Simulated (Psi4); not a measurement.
# BHBr (SMILES [BH]Br): U-r2SCAN/def2-TZVPP (sweep point 4)

Aim: the vertical doublet–quartet gap of BHBr at U-r2SCAN/def2-TZVPP (sweep point 4), from 2 runs. 

The results are computed with Psi4 1.11.

## Step 1: The molecule

The species is BHBr (3 atoms), meant as a doublet with charge 0. SMILES: `[BH]Br`. The coordinates come from a PBE0-D4/def2-TZVP relaxation.

Bond lengths: B1–Br2 1.868 Å, B1–H3 1.193 Å. Angles: Br2–B1–H3 123.6°.

## Step 2: A single-point energy at U-r2SCAN/def2-TZVPP (sweep point 4)

calc.in reads:

```
memory 1.6 GB

molecule {
  0 2
  B     -0.17857912    -0.98832676    -0.21864131
  Br     2.23176655     1.06429375     1.34132760
  H     -2.07378545    -0.19842124    -1.14763068
  units bohr
  symmetry c1
}

set globals {
  basis                def2-TZVPP
  reference            uks
  puream               true
  scf_type             pk
  dft_radial_points    99
  dft_spherical_points 590
  maxiter              150
}

energy('r2scan')
print_variables()
```

The run is started by

```
$ psi4 calc.in calc.out -n 1
```

calc.out:

```text
[...]
  Running in c1 symmetry.
[...]
  Nuclear repulsion =   58.623728489698934
[...]
  Multiplicity = 2
[...]
  Nalpha       = 21
  Nbeta        = 20
[...]
    Number of basis functions: 93
[...]
   @UKS iter   1: -2599.17288199786481   -1.30120e+00   1.65743e-02 DIIS/ADIIS
[...]
   @UKS iter   9: -2599.52112412902989   -2.45036e-08   5.84981e-07 DIIS
[...]
   @S^2 Observed:                7.543625133E-01
[...]
    Orbital Energies [Eh]
    ---------------------
    Alpha Occupied:
       1A   -482.246619     2A    -62.321706     3A    -56.102088
       4A    -56.100905     5A    -56.100143     6A     -8.655746
       7A     -6.710161     8A     -6.457848     9A     -6.453786
      10A     -6.450763    11A     -2.557202    12A     -2.556137
      13A     -2.554058    14A     -2.550876    15A     -2.550637
      16A     -0.774713    17A     -0.478987    18A     -0.375591
      19A     -0.320090    20A     -0.315033    21A     -0.194376
    Alpha Virtual:
      22A     -0.109583    23A      0.037846    24A      0.066791
      25A      0.123806    26A      0.132036    27A      0.148165
[...]
  @UKS Final Energy: -2599.52112412902989
   => Energetics <=
    Nuclear Repulsion Energy =             58.6237284896989337
    One-Electron Energy =               -3731.7684717123393057
    Two-Electron Energy =                1169.3131826093529071
    DFT Exchange-Correlation Energy =     -95.6895635157426909
    Empirical Dispersion Energy =           0.0000000000000000
    VV10 Nonlocal Energy =                  0.0000000000000000
    Total Energy =                      -2599.5211241290298858
[...]
 Multipole Moments:
 ------------------------------------------------------------------------------------
     Multipole            Electronic (a.u.)      Nuclear  (a.u.)        Total (a.u.)
 ------------------------------------------------------------------------------------
 L = 1.  Multiply by 2.5417464519 to convert [e a0] to [Debye]
 Dipole X            :          2.7347792           -2.8160972           -0.0813180
 Dipole Y            :          0.9311811           -0.7678435            0.1633376
 Dipole Z            :         -0.0000000            0.0000000           -0.0000000
 Magnitude           :                                                    0.1824604
[...]
```

Run time: 13 s. Hardware: 1 thread of Intel Xeon 6975P-C (Granite Rapids), shared host; peak memory 0.87 GiB.

## Step 3: The quartet at the same level

job.in reads:

```
memory 1600 MB

molecule system {
  0 4
  B     -0.17857912    -0.98832676    -0.21864131
  Br     2.23176655     1.06429375     1.34132760
  H     -2.07378545    -0.19842124    -1.14763068
  units bohr
  symmetry c1
}

set basis def2-TZVPP
set reference uks
set puream true
set scf_type pk
set dft_radial_points 99
set dft_spherical_points 590
set maxiter 150

energy('r2scan')
print_variables()
```

The run is started by

```
$ psi4 -n 1 job.in job.out
```

job.out:

```text
[...]
  Running in c1 symmetry.
[...]
  Nuclear repulsion =   58.623728489698934
[...]
  Multiplicity = 4
[...]
  Nalpha       = 22
  Nbeta        = 19
[...]
    Number of basis functions: 93
[...]
   @UKS iter   1: -2598.95711664592136   -1.08543e+00   1.59918e-02 ADIIS/DIIS
[...]
   @UKS iter  12: -2599.34185429718264   -4.30978e-08   2.81912e-07 DIIS
[...]
   @S^2 Observed:                3.756357898E+00
[...]
    Orbital Energies [Eh]
    ---------------------
    Alpha Occupied:
       1A   -482.316618     2A    -62.389230     3A    -56.173114
       4A    -56.168355     5A    -56.166897     6A     -8.723502
       7A     -6.645310     8A     -6.532200     9A     -6.519806
      10A     -6.514372    11A     -2.630044    12A     -2.628011
      13A     -2.623791    14A     -2.614424    15A     -2.614221
      16A     -0.835079    17A     -0.501319    18A     -0.401388
      19A     -0.384309    20A     -0.359939    21A     -0.184128
      22A     -0.133826
    Alpha Virtual:
      23A      0.017620    24A      0.053195    25A      0.115564
[...]
  @UKS Final Energy: -2599.34185429718264
   => Energetics <=
    Nuclear Repulsion Energy =             58.6237284896989337
    One-Electron Energy =               -3729.6292927047766170
    Two-Electron Energy =                1167.3435999824423561
    DFT Exchange-Correlation Energy =     -95.6798900645472372
    Empirical Dispersion Energy =           0.0000000000000000
    VV10 Nonlocal Energy =                  0.0000000000000000
    Total Energy =                      -2599.3418542971826355
[...]
 Multipole Moments:
 ------------------------------------------------------------------------------------
     Multipole            Electronic (a.u.)      Nuclear  (a.u.)        Total (a.u.)
 ------------------------------------------------------------------------------------
 L = 1.  Multiply by 2.5417464519 to convert [e a0] to [Debye]
 Dipole X            :          3.4688318           -2.8160972            0.6527346
 Dipole Y            :          1.4828039           -0.7678435            0.7149605
 Dipole Z            :          0.0000000            0.0000000            0.0000000
 Magnitude           :                                                    0.9681068
[...]
```

Wall time 18 s (1 thread of Intel Xeon 6975P-C (Granite Rapids), shared host); peak memory 0.86 GiB.

## Step 4: Results

At U-r2SCAN/def2-TZVPP (sweep point 4):

| quantity | value |
| --- | --- |
| doublet: total energy | -2599.52112 Eh |
| doublet: dipole moment | 0.46 D |
| doublet: HOMO energy (highest over α and β) | -5.29 eV |
| doublet: LUMO energy (lowest over α and β) | -2.98 eV |
| doublet: ⟨S²⟩ | 0.754 |
| quartet: total energy | -2599.34185 Eh |
| quartet: dipole moment | 2.46 D |
| quartet: HOMO energy (highest over α and β) | -3.64 eV |
| quartet: ⟨S²⟩ | 3.756 |
| vertical energy of the quartet above the doublet | 4.878 eV |

What this shows: At this shape the quartet lies 4.88 eV (471 kJ/mol) above the doublet.
